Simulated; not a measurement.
# TiMoAs2: further runs on a relaxed guess, part 2 of 3

This session takes a relaxed cell of TiMoAs2 and sets out to compute bands, density of states and charges, tighten the relaxation, compute its phonons and see how the gap depends on the functional.

DFT PBE, scalar-relativistic, plane waves, PAW. Earlier steps stand in the parts before.

### 4 A stricter relaxation, on the response runs' mesh and smearing

input.yaml

```yaml
crystal:
  lattice:
    - [3.3410588021, 0.0, 0.0]
    - [-1.6705294011, 2.8934417982, 0.0]
    - [0.0, 0.0, 6.8585148]
  atoms:
    - { symbol: Ti, position: [0.0, 0.0, 0.5] }
    - { symbol: Mo, position: [0.0, 0.0, 0.0] }
    - { symbol: As, position: [0.3333333333, 0.6666666667, 0.751074] }
    - { symbol: As, position: [0.6666666667, 0.3333333333, 0.248926] }
basis:
  ecutwfc: 420
kpoints:
  mp_grid: { grid: [18, 18, 8] }
hamiltonian:
  xc: pbe
scf:
  occupations: { method: fermi_dirac, width: 0.15 }
output:
  forces: true
  stress: true
  eigenvalues: true
relax:
  adjacent_minimum: "off"
  f_tol: 0.001
  max_steps: 60
  cell: { stress_tol: 0.01 }
```

Launch:

```sh
> dft run input.yaml --threads 1 --pin off --max-ram 3072MiB --backend cpu --events-out ev --progress --plain --runs-dir out
```

Output:

```text
Warning: RAYON_NUM_THREADS=1 ignored (pool sized by the plan → 1); use --threads N
band count auto-derived: 35 (N_el = 56.0; filled up to band 28; 34 by the electrons, moments and atoms)
Engine: dft, x86_64-unknown-linux-gnu
Pseudopotentials: kind: paw
Pseudopotential: Ti, paw, valence charge 12, recommended cutoff 420 eV (normal), Ti.paw
Pseudopotential: Mo, paw, valence charge 14, recommended cutoff 420 eV (normal), Mo.paw
Pseudopotential: As, paw, valence charge 15, recommended cutoff 420 eV (normal), As.paw
Functional definition: PBE
  parameter kappa = 0.804
  parameter beta = 0.06672455060314922
  exchange = pbe_x(kappa = kappa, mu = beta*pi^2/3)
  correlation = pbe_c(beta = beta)
Crystal: 4 atoms, lattice volume = 66.302 Å³
Basis set: ecut = 420 eV, 1283 PW (Γ), exchange–correlation on 48×48×96 points (8 copies of the dense FFT grid, shifted against one another)
Bands: 35, of which v1, the nominal top of the filled ones, is band 28 counted from 1 (27 counted from 0)
Symmetry: 12 space group operations
Space group: P-3m1 (ITA 164), of the structure as read, at distance tolerance 4.0e-5 Å
k-points: 266 of 2592
Non-local potential: Ti, projectors of the file, l = 0: 3, l = 1: 2, l = 2: 3, l = 3: 1
Non-local potential: Mo, projectors of the file, l = 0: 3, l = 1: 2, l = 2: 2, l = 3: 1
Non-local potential: As, projectors of the file, l = 0: 2, l = 1: 2, l = 2: 3, l = 3: 1
PAW form: soft (Blöchl's): semilocal exchange-correlation on the pseudo side does not see the compensation charge
PAW one-centre angular grid: Ti, 590 points (default); XC on 64 Gauss nodes
PAW one-centre angular grid: Mo, 590 points (default); XC on 64 Gauss nodes
PAW one-centre angular grid: As, 590 points (default); XC on 64 Gauss nodes
Initial density: superposition of atomic densities (neutral atoms: chi_scale 0, normalization atom), corrected by the library's trained network
Initial wavefunctions: pseudopotential atomic-orbital guess
Functional: x = pbe(κ = 0.804, μ = 0.2195149727645171), c = pbe(β = 0.06672455060314922)
SCF iter   1: F=—  HF=-17170.209102 eV  |F-HF|=—  |Δ(HF+E_count)|=         —  Δρ=5.09e-3  dr2=1.18e-2  ethr=1.77e-3  ⟨swp⟩=4.8  Hψ=31546  notcnv=0
preconditioner: auto → Kerker (q_TF=auto, 2.653 Å⁻¹)  [metal: Δε(μ)=0.012 eV  Ē_g=6.799 eV  σ=0.150 eV  W_gap=0.02  n_scr=22 (ndim 8)  ℏωp=20.4 eV  f_vac=0.000  D(μ)=2.18/eV (n_scr^D=22)]
SCF iter   2: F=—  HF=-17170.210196 eV  |F-HF|=—  |Δ(HF+E_count)|=   1.09e-3  Δρ=2.85e-3  dr2=4.45e-3  ethr=2.11e-5  ⟨swp⟩=2.0  Hψ=13325  notcnv=0
SCF iter   3: F=—  HF=-17170.209886 eV  |F-HF|=—  |Δ(HF+E_count)|=   3.10e-4  Δρ=3.84e-4  dr2=2.44e-4  ethr=7.94e-6  ⟨swp⟩=2.0  Hψ=10950  notcnv=0
SCF iter   4: F=—  HF=-17170.209866 eV  |F-HF|=—  |Δ(HF+E_count)|=   2.01e-5  Δρ=1.48e-4  dr2=2.80e-5  ethr=4.35e-7  ⟨swp⟩=2.4  Hψ=15604  notcnv=0
SCF iter   5: F=—  HF=-17170.209861 eV  |F-HF|=—  |Δ(HF+E_count)|=   4.58e-6  Δρ=6.22e-5  dr2=4.13e-6  ethr=4.99e-8  ⟨swp⟩=2.0  Hψ=15972  notcnv=0
SCF iter   6: F=—  HF=-17170.209860 eV  |F-HF|=—  |Δ(HF+E_count)|=   1.30e-6  Δρ=2.08e-5  dr2=1.91e-7  ethr=7.38e-9  ⟨swp⟩=2.0  Hψ=16271  notcnv=0
SCF iter   7: F=-17170.209860 eV  HF=-17170.209860 eV  |F-HF|=1.46e-9  |Δ(HF+E_count)|=   7.44e-8  Δρ=3.09e-6  dr2=5.08e-9  ethr=1.79e-10  ⟨swp⟩=4.0  Hψ=28456  notcnv=0
SCF 1 converged in 7 iterations: F = -17170.209860 eV  dr2 = 5.08e-9
relax step   1: F+E_penalty+E_count = -17170.20985988 eV  Δ(F+E_penalty+E_count) = +0.000e0 eV  max|allowed force component| = 7.407e-4 eV/Å  Δτ_max = 0.0000 Å  P = +0.314 GPa  Ω = 66.302 Å³  (7 SCF iters, dr2 threshold 1.00e-7 eV, accepted)
Crystal: 4 atoms, lattice volume = 66.630 Å³
Basis set: ecut = 420 eV, 1319 PW (Γ), exchange–correlation on 48×48×96 points (8 copies of the dense FFT grid, shifted against one another)
Initial density: handed on by an earlier stage of this run
Initial wavefunctions: those handed on with the density
iter 1 solved again at ethr=6.65e-6 eV; its pass at ethr=3.10e-3 eV (dr2=3.73e-3 eV) is discarded
SCF iter   1: F=—  HF=-17170.210414 eV  |F-HF|=—  |Δ(HF+E_count)|=         —  Δρ=1.23e-3  dr2=3.65e-3  ethr=6.65e-6  ⟨swp⟩=2.1  Hψ=39572  notcnv=0
preconditioner: auto → Kerker (q_TF=auto, 2.650 Å⁻¹)  [metal: Δε(μ)=0.010 eV  Ē_g=6.759 eV  σ=0.150 eV  W_gap=0.02  n_scr=22 (ndim 8)  ℏωp=20.3 eV  f_vac=0.000  D(μ)=2.24/eV (n_scr^D=22)]
SCF iter   2: F=—  HF=-17170.210223 eV  |F-HF|=—  |Δ(HF+E_count)|=   1.91e-4  Δρ=6.95e-4  dr2=1.29e-3  ethr=6.52e-6  ⟨swp⟩=1.0  Hψ=9310  notcnv=0
SCF iter   3: F=—  HF=-17170.210102 eV  |F-HF|=—  |Δ(HF+E_count)|=   1.21e-4  Δρ=9.38e-5  dr2=1.40e-5  ethr=2.31e-6  ⟨swp⟩=1.1  Hψ=9342  notcnv=0
SCF iter   4: F=—  HF=-17170.210097 eV  |F-HF|=—  |Δ(HF+E_count)|=   4.93e-6  Δρ=3.93e-5  dr2=1.63e-6  ethr=2.51e-8  ⟨swp⟩=2.0  Hψ=15733  notcnv=0
iter 5 did not close the SCF: its close was put off for the readings that it lacked (scf_convergence_deferred on its scf_iter line)
SCF iter   5: F=-17170.210096 eV  HF=-17170.210096 eV  |F-HF|=2.19e-7  |Δ(HF+E_count)|=   1.10e-6  Δρ=2.03e-5  dr2=3.95e-7  ethr=2.91e-9  ⟨swp⟩=2.0  Hψ=16237  notcnv=0
SCF iter   6: F=-17170.210096 eV  HF=-17170.210096 eV  |F-HF|=2.03e-9  |Δ(HF+E_count)|=   8.56e-8  Δρ=5.32e-6  dr2=1.08e-8  ethr=7.06e-10  ⟨swp⟩=2.2  Hψ=30002  notcnv=0
SCF 2 converged in 6 iterations: F = -17170.210096 eV  dr2 = 1.08e-8
relax step   2: F+E_penalty+E_count = -17170.21009587 eV  Δ(F+E_penalty+E_count) = -2.360e-4 eV  max|allowed force component| = 1.044e-3 eV/Å  Δτ_max = 0.0000 Å  P = -0.215 GPa  Ω = 66.630 Å³  energy of the carried Pulay correction = -6.019e-5 eV  (6 SCF iters, dr2 threshold 4.00e-7 eV, accepted)
Crystal: 4 atoms, lattice volume = 66.508 Å³
iter 1 solved again at ethr=1.02e-6 eV; its pass at ethr=3.10e-3 eV (dr2=5.69e-4 eV) is discarded
SCF iter   1: F=—  HF=-17170.210280 eV  |F-HF|=—  |Δ(HF+E_count)|=         —  Δρ=4.59e-4  dr2=5.50e-4  ethr=1.02e-6  ⟨swp⟩=2.2  Hψ=36969  notcnv=0
preconditioner: auto → Kerker (q_TF=auto, 2.651 Å⁻¹)  [metal: Δε(μ)=0.005 eV  Ē_g=6.761 eV  σ=0.150 eV  W_gap=0.01  n_scr=22 (ndim 8)  ℏωp=20.4 eV  f_vac=0.000  D(μ)=2.23/eV (n_scr^D=22)]
SCF iter   2: F=—  HF=-17170.210256 eV  |F-HF|=—  |Δ(HF+E_count)|=   2.42e-5  Δρ=2.56e-4  dr2=1.91e-4  ethr=9.82e-7  ⟨swp⟩=1.0  Hψ=9310  notcnv=0
SCF iter   3: F=—  HF=-17170.210240 eV  |F-HF|=—  |Δ(HF+E_count)|=   1.58e-5  Δρ=3.08e-5  dr2=1.87e-6  ethr=3.41e-7  ⟨swp⟩=1.0  Hψ=9321  notcnv=0
SCF iter   4: F=—  HF=-17170.210239 eV  |F-HF|=—  |Δ(HF+E_count)|=   9.54e-7  Δρ=1.52e-5  dr2=3.00e-7  ethr=3.34e-9  ⟨swp⟩=2.0  Hψ=15740  notcnv=0
iter 5 did not close the SCF: its close was put off for the readings that it lacked (scf_convergence_deferred on its scf_iter line)
SCF iter   5: F=-17170.210239 eV  HF=-17170.210239 eV  |F-HF|=3.72e-8  |Δ(HF+E_count)|=   1.90e-7  Δρ=8.48e-6  dr2=6.90e-8  ethr=5.37e-10  ⟨swp⟩=2.0  Hψ=16224  notcnv=0
SCF iter   6: F=-17170.210239 eV  HF=-17170.210239 eV  |F-HF|=4.33e-10  |Δ(HF+E_count)|=   1.44e-8  Δρ=2.06e-6  dr2=1.76e-9  ethr=1.23e-10  ⟨swp⟩=2.0  Hψ=27451  notcnv=0
SCF 3 converged in 6 iterations: F = -17170.210239 eV  dr2 = 1.76e-9
relax step   3: F+E_penalty+E_count = -17170.21023874 eV  Δ(F+E_penalty+E_count) = -1.429e-4 eV  max|allowed force component| = 1.147e-3 eV/Å  Δτ_max = 0.0001 Å  P = -0.009 GPa  Ω = 66.508 Å³  energy of the carried Pulay correction = -3.788e-5 eV  (6 SCF iters, dr2 threshold 1.66e-7 eV, accepted)
Crystal: 4 atoms, lattice volume = 66.505 Å³
iter 1 solved again at ethr=2.16e-9 eV; its pass at ethr=3.10e-3 eV (dr2=1.21e-6 eV) is discarded
SCF iter   1: F=—  HF=-17170.210238 eV  |F-HF|=—  |Δ(HF+E_count)|=         —  Δρ=2.08e-5  dr2=1.22e-6  ethr=2.16e-9  ⟨swp⟩=1.0  Hψ=31514  notcnv=0
preconditioner: auto → Kerker (q_TF=auto, 2.651 Å⁻¹)  [metal: Δε(μ)=0.005 eV  Ē_g=6.763 eV  σ=0.150 eV  W_gap=0.01  n_scr=22 (ndim 8)  ℏωp=20.4 eV  f_vac=0.000  D(μ)=2.23/eV (n_scr^D=22)]
SCF iter   2: F=—  HF=-17170.210240 eV  |F-HF|=—  |Δ(HF+E_count)|=   1.85e-6  Δρ=1.14e-5  dr2=4.21e-7  ethr=2.16e-9  ⟨swp⟩=1.0  Hψ=9310  notcnv=0
SCF iter   3: F=—  HF=-17170.210240 eV  |F-HF|=—  |Δ(HF+E_count)|=   2.39e-8  Δρ=1.21e-6  dr2=2.77e-9  ethr=7.51e-10  ⟨swp⟩=1.0  Hψ=9316  notcnv=0
SCF iter   4: F=—  HF=-17170.210240 eV  |F-HF|=—  |Δ(HF+E_count)|=  3.78e-10  Δρ=4.87e-7  dr2=3.80e-10  ethr=4.95e-12  ⟨swp⟩=2.0  Hψ=15940  notcnv=0
iter 5 did not close the SCF: its close was put off for the readings that it lacked (scf_convergence_deferred on its scf_iter line)
SCF iter   5: F=-17170.210240 eV  HF=-17170.210240 eV  |F-HF|=3.27e-11  |Δ(HF+E_count)|=  1.60e-10  Δρ=2.19e-7  dr2=5.91e-11  ethr=1.00e-12  ⟨swp⟩=2.0  Hψ=15664  notcnv=0
SCF iter   6: F=-17170.210240 eV  HF=-17170.210240 eV  |F-HF|=7.28e-12  |Δ(HF+E_count)|=  7.28e-12  Δρ=6.17e-8  dr2=2.87e-12  ethr=1.00e-12  ⟨swp⟩=2.0  Hψ=26921  notcnv=0
SCF 4 converged in 6 iterations: F = -17170.210240 eV  dr2 = 2.87e-12
relax step   4: F+E_penalty+E_count = -17170.21023956 eV  Δ(F+E_penalty+E_count) = -8.251e-7 eV  max|allowed force component| = 4.607e-4 eV/Å  Δτ_max = 0.0001 Å  P = -0.002 GPa  Ω = 66.505 Å³  energy of the carried Pulay correction = -3.726e-5 eV  (6 SCF iters, dr2 threshold 3.55e-10 eV, accepted)
Initial wavefunctions: pseudopotential atomic-orbital guess (no wavefunctions were taken with the density)
iter 1 solved again at ethr=4.88e-8 eV; its pass at ethr=3.10e-3 eV (dr2=2.73e-5 eV) is discarded
SCF iter   1: F=—  HF=-17170.210275 eV  |F-HF|=—  |Δ(HF+E_count)|=         —  Δρ=1.90e-5  dr2=8.63e-9  ethr=4.88e-8  ⟨swp⟩=3.0  Hψ=55233  notcnv=0
SCF iter   2: F=—  HF=-17170.210278 eV  |F-HF|=—  |Δ(HF+E_count)|=   3.45e-6  Δρ=9.71e-6  dr2=2.56e-9  ethr=1.54e-11  ⟨swp⟩=2.3  Hψ=17158  notcnv=0
SCF iter   3: F=—  HF=-17170.210278 eV  |F-HF|=—  |Δ(HF+E_count)|=   2.09e-7  Δρ=3.04e-6  dr2=2.81e-10  ethr=4.56e-12  ⟨swp⟩=1.9  Hψ=16407  notcnv=0
SCF iter   4: F=—  HF=-17170.210278 eV  |F-HF|=—  |Δ(HF+E_count)|=   2.22e-8  Δρ=1.69e-7  dr2=8.88e-12  ethr=1.00e-12  ⟨swp⟩=2.0  Hψ=16793  notcnv=0
iter 5 did not close the SCF: its close was put off for the readings that it lacked (scf_convergence_deferred on its scf_iter line)
SCF iter   5: F=-17170.210278 eV  HF=-17170.210278 eV  |F-HF|=7.28e-12  |Δ(HF+E_count)|=  2.55e-11  Δρ=4.36e-8  dr2=7.62e-13  ethr=1.00e-12  ⟨swp⟩=1.0  Hψ=9310  notcnv=0
iter 6 did not close the SCF: its close was put off for the readings that it lacked (scf_convergence_deferred on its scf_iter line)
SCF iter   6: F=-17170.210278 eV  HF=-17170.210278 eV  |F-HF|=0.00e0  |Δ(HF+E_count)|=  3.64e-12  Δρ=8.61e-9  dr2=4.22e-14  ethr=1.00e-12  ⟨swp⟩=1.0  Hψ=9310  notcnv=0
iter 7 did not close the SCF: its close was put off for the readings that it lacked (scf_convergence_deferred on its scf_iter line)
SCF iter   7: F=-17170.210278 eV  HF=-17170.210278 eV  |F-HF|=3.64e-12  |Δ(HF+E_count)|=  3.64e-12  Δρ=2.70e-9  dr2=5.60e-15  ethr=1.00e-12  ⟨swp⟩=1.0  Hψ=9310  notcnv=0
iter 8 did not close the SCF: its close was put off for the readings that it lacked (scf_convergence_deferred on its scf_iter line)
SCF iter   8: F=-17170.210278 eV  HF=-17170.210278 eV  |F-HF|=3.64e-12  |Δ(HF+E_count)|=  3.64e-12  Δρ=6.04e-10  dr2=3.03e-16  ethr=1.00e-12  ⟨swp⟩=1.0  Hψ=9310  notcnv=0
SCF iter   9: F=-17170.210278 eV  HF=-17170.210278 eV  |F-HF|=0.00e0  |Δ(HF+E_count)|=  3.64e-12  Δρ=1.40e-10  dr2=3.02e-17  ethr=1.00e-12  ⟨swp⟩=1.6  Hψ=20371  notcnv=0
SCF 5 converged in 9 iterations: F = -17170.210278 eV  dr2 = 3.02e-17
relax step   5: F+E_penalty+E_count = -17170.21027845 eV  Δ(F+E_penalty+E_count) = -3.889e-5 eV  max|allowed force component| = 4.603e-4 eV/Å  Δτ_max = 0.0000 Å  P = -0.002 GPa  Ω = 66.505 Å³  stress off target by 3.52e-3 GPa  SCF on the basis re-selected at this cell (its energy is not comparable with the rows above)  (9 SCF iters)
basis re-selected at this cell: Δ(F+E_penalty+E_count) = -3.889e-5 eV, ΔP = -0.000 GPa vs the last step (what re-selecting the basis moved, of the pressure what is left beyond the Pulay correction that the steps carried, after the strain that the cell walked since its last selection, with what the two solves' SCF thresholds leave and, on support functions, any second-order correction that the steps lacked; it is no measure of the basis error at this ecutwfc). This SCF's stress stands 3.52e-3 GPa from its target on what of the cell is left free (relax.cell.stress_tol is 1.00e-2 GPa) and its largest allowed force component is 4.60e-4 eV/Å (relax.f_tol is 1.00e-3 eV/Å): within both
SCF converged after 9 iterations
Free energy (F): -17170.210278 eV
Harris-Foulkes:  -17170.210278 eV  (|F-HF|=0.00e0)
Internal energy: -17170.039533 eV  (E = F + TS)
E sigma→0 (E₀):  -17170.124906 eV
Entropy (-TS):   -0.170746 eV (-42.686 meV/atom)
Fermi energy:    15.632590 eV
--- Per-component energies (eV) ---
  E_band       = -574.867923
  E_kinetic    = 924.296756
  E_local      = -4522.066113  (includes V_loc(G=0)·N_el)
  E_nonlocal   = -1187.974314
  E_hartree    = 2288.844610
  E_xc         = -441.669317
  E_vxc        = -512.813317  (∫ρ·V_xc dr)
  E_paw        = -7921.481087  (= ΣΔE_a)
  E_vpaw       = 145.999660  (= ΣTr[D̂ρ^β])
  E_aug_tail   = 0.000186  (compensation charges beyond the density's cutoff)
  E_ewald      = -6309.990253
  E_smearing   = -0.170746  (= −TS)
  E_closure    = 0.000000  (closes the sum)
  Σ components = -17170.210278   (vs F -17170.210278, Δ=0.00e0)
--- Forces (eV/Å), atoms counted from 1 ---
  atom   1  Ti     0.00000000     0.00000000     0.00000000
  atom   2  Mo     0.00000000    -0.00000000     0.00000000
  atom   3  As     0.00000000     0.00000000    -0.00046034
  atom   4  As    -0.00000000     0.00000000     0.00046034
  max |Σ_I F_I| component: 4.63e-18 eV/Å
--- Stress (GPa, compression-positive) ---
       -0.000849      -0.000000      -0.000000
       -0.000000      -0.000849       0.000000
        0.000000       0.000000      -0.003519
  P = ⅓ Tr σ = -0.0017 GPa (-0.017 kbar)
--- Band table (eV; the first three rows and the last of 266) ---
  k-point 0: bands = ["-45.5232", "-41.2503", "-20.0055", "-20.0055", "-19.9554", "-19.9554", "-19.9526", "-19.9526", "-19.9411", "-19.9411", "-19.9227", "-19.9219", "-19.6957", "-19.4559", "-19.4559", "-17.5886", "-17.4609", "-17.4609", "2.2987", "3.8881", "8.9496", "13.0695", "13.0695", "13.1479", "14.6498", "15.0043", "15.0043", "15.6674", "15.6674", "16.8964", "16.8964", "17.1008", "17.5856", "17.5856", "21.5654"]
  k-point 1: bands = ["-45.5232", "-41.2503", "-20.0056", "-20.0056", "-19.9561", "-19.9561", "-19.9516", "-19.9516", "-19.9413", "-19.9413", "-19.9227", "-19.9219", "-19.6955", "-19.4559", "-19.4559", "-17.5889", "-17.4609", "-17.4609", "2.3433", "3.8022", "9.0985", "12.9258", "13.0977", "13.0977", "14.7474", "15.0018", "15.0018", "15.5488", "15.5488", "16.8040", "16.8040", "16.9993", "17.8626", "17.8626", "21.4304"]
  k-point 2: bands = ["-45.5232", "-41.2503", "-20.0058", "-20.0058", "-19.9571", "-19.9571", "-19.9497", "-19.9497", "-19.9420", "-19.9420", "-19.9227", "-19.9219", "-19.6950", "-19.4559", "-19.4559", "-17.5897", "-17.4609", "-17.4609", "2.4734", "3.5780", "9.5078", "12.3823", "13.1729", "13.1729", "14.9630", "14.9656", "14.9656", "15.3275", "15.3275", "16.6881", "16.6881", "16.7416", "18.4360", "18.4360", "21.0530"]
  k-point 265: bands = ["-45.5023", "-41.2333", "-20.0735", "-20.0115", "-20.0115", "-19.9577", "-19.9482", "-19.9482", "-19.9455", "-19.9450", "-19.9179", "-19.9179", "-19.5974", "-19.5974", "-19.5162", "-17.5652", "-17.5652", "-17.5408", "5.0666", "5.0666", "10.7032", "10.7032", "11.0318", "11.5531", "11.8793", "11.8793", "14.9654", "14.9654", "16.7915", "17.4850", "17.4850", "17.7046", "17.9625", "17.9625", "20.9420"]
--- Relaxed structure (4 steps of the walk, 4 accepted, 1 SCFs on fresh bases) ---
  F+E_penalty+E_count = -17170.21027845 eV   max|allowed force component| = 4.603e-4 eV/Å   (the final SCF, on the basis selected at the relaxed cell)
  cell:  # Å, volume = 66.5050 Å³
    - [3.3495733802306877, 2.8941098395487297e-11, 1.26747521658446e-19]
    - [-1.6747866901404076, 2.900815639105418, -6.337376082922328e-20]
    - [2.601869062001533e-19, 2.246539613622674e-30, 6.844551434318198]
  atoms:
    - { symbol: Ti, position: [-7.222237291452134e-35, 2.3118994560534604e-35, 0.5] }
    - { symbol: Mo, position: [-6.401931393866164e-35, 2.1992295669034906e-35, -2.470018573858878e-22] }
    - { symbol: As, position: [0.3333333333333333, 0.6666666666666667, 0.7510616319692043] }
    - { symbol: As, position: [0.6666666666666667, 0.3333333333333333, 0.24893836803079583] }
```

It took 3 min on 1 thread of Intel Xeon Platinum 8259CL at 2.50GHz (Skylake/Cascade Lake), shared host; peak memory 0.79 GiB.

The steps of the relaxation:

```csv
step,E - E(step 1) (eV/cell),largest force component (eV/Å),pressure (GPa),volume (Å³)
1,0.0000,0.0007,0.31,66.30
2,-0.0002,0.0010,-0.22,66.63
3,-0.0004,0.0011,-0.01,66.51
4,-0.0004,0.0005,0.00,66.51
5,-0.0004,0.0005,0.00,66.51
```

Step 1 is the start. Step 5 repeats the geometry before it on a plane-wave basis chosen anew for that cell, so its energy need not be comparable with the rows above.

|  | before | after | change |
| --- | --- | --- | --- |
| a (Å) | 3.341 | 3.350 | +0.3 % |
| b (Å) | 3.341 | 3.350 | +0.3 % |
| c (Å) | 6.859 | 6.845 | -0.2 % |
| volume (Å³/atom) | 16.58 | 16.63 | +0.3 % |
| shortest distance (Å) | 2.576 | 2.577 | +0.1 % |
| space group (0.01 Å) | P-3m1 | P-3m1 | same |

Forces and stress were held to the start's 12 operations: a distortion of lower symmetry was not tested.

### 5 Changing settings: ecutwfc 29.4 Ry, ecutrho_ratio 6, occupations.method tetrahedron_uncorrected, width left out

input.yaml

```yaml
crystal:
  lattice:
    - [3.3495733802, 0.0, 0.0]
    - [-1.6747866901, 2.9008156391, 0.0]
    - [0.0, 0.0, 6.8445514343]
  atoms:
    - { symbol: Ti, position: [0.0, 0.0, 0.5] }
    - { symbol: Mo, position: [0.0, 0.0, 0.0] }
    - { symbol: As, position: [0.3333333333, 0.6666666667, 0.751061632] }
    - { symbol: As, position: [0.6666666667, 0.3333333333, 0.248938368] }
basis:
  ecutwfc: "29.4 Ry"
  ecutrho_ratio: 6
kpoints:
  mp_grid: { grid: [18, 18, 8] }
hamiltonian:
  xc: pbe
scf:
  occupations: { method: tetrahedron_uncorrected }
output:
  forces: true
  eigenvalues: true
  stress: true
```

Launch:

```sh
> dft run input.yaml --threads 1 --pin off --max-ram 3072MiB --backend cpu --events-out ev --progress --plain --runs-dir out
```

Output (excerpt; [...] marks lines left out):

```text
Warning: basis.ecutwfc = 400.00737781602356 eV is below the records' recommended 420 eV, and the density's cutoff is lower with it unless basis.ecutrho_ratio is high enough to keep the records' density cutoff: compare with a run at a higher cutoff
Warning: RAYON_NUM_THREADS=1 ignored (pool sized by the plan → 1); use --threads N
[...]
[... 3 set-up lines as earlier in the session ...]
[...]
E sigma→0 (E₀):  -17170.123839 eV
Entropy (-TS):   -0.000010 eV (-0.002 meV/atom)
Fermi energy:    15.618222 eV
[...]
--- Forces (eV/Å), atoms counted from 1 ---
  atom   1  Ti     0.00000000     0.00000000     0.00000000
  atom   2  Mo    -0.00000000    -0.00000000     0.00000000
  atom   3  As     0.00000000    -0.00000000    -0.00307520
  atom   4  As    -0.00000000     0.00000000     0.00307520
[...]
--- Stress (GPa, compression-positive) ---
       -0.497340       0.000000       0.000000
        0.000000      -0.497340      -0.000000
        0.000000      -0.000000       0.107711
  P = ⅓ Tr σ = -0.2957 GPa (-2.957 kbar)
--- Band table (eV; the first three rows and the last of 266) ---
[...]
```

It took 38 s on 1 thread of Intel Xeon Platinum 8259CL at 2.50GHz (Skylake/Cascade Lake), shared host; peak memory 0.73 GiB.

| run | ending | energy change | pressure (GPa) | gap (eV) | force (eV/Å) | cycles | time |
| --- | --- | --- | --- | --- | --- | --- | --- |
| step 4 | converged | 0 | 0.0 | 0.00 | 0.00 | 34 | 3 min |
| variant | converged | +0.3 meV/atom (σ→0) | -0.3 | 0.00 | 0.00 | 8 | 38 s |

Changing the cutoff, numerical grids and smearing hardly moves the energy: +0.3 meV/atom.

(Part 2 of 3 ends here.)
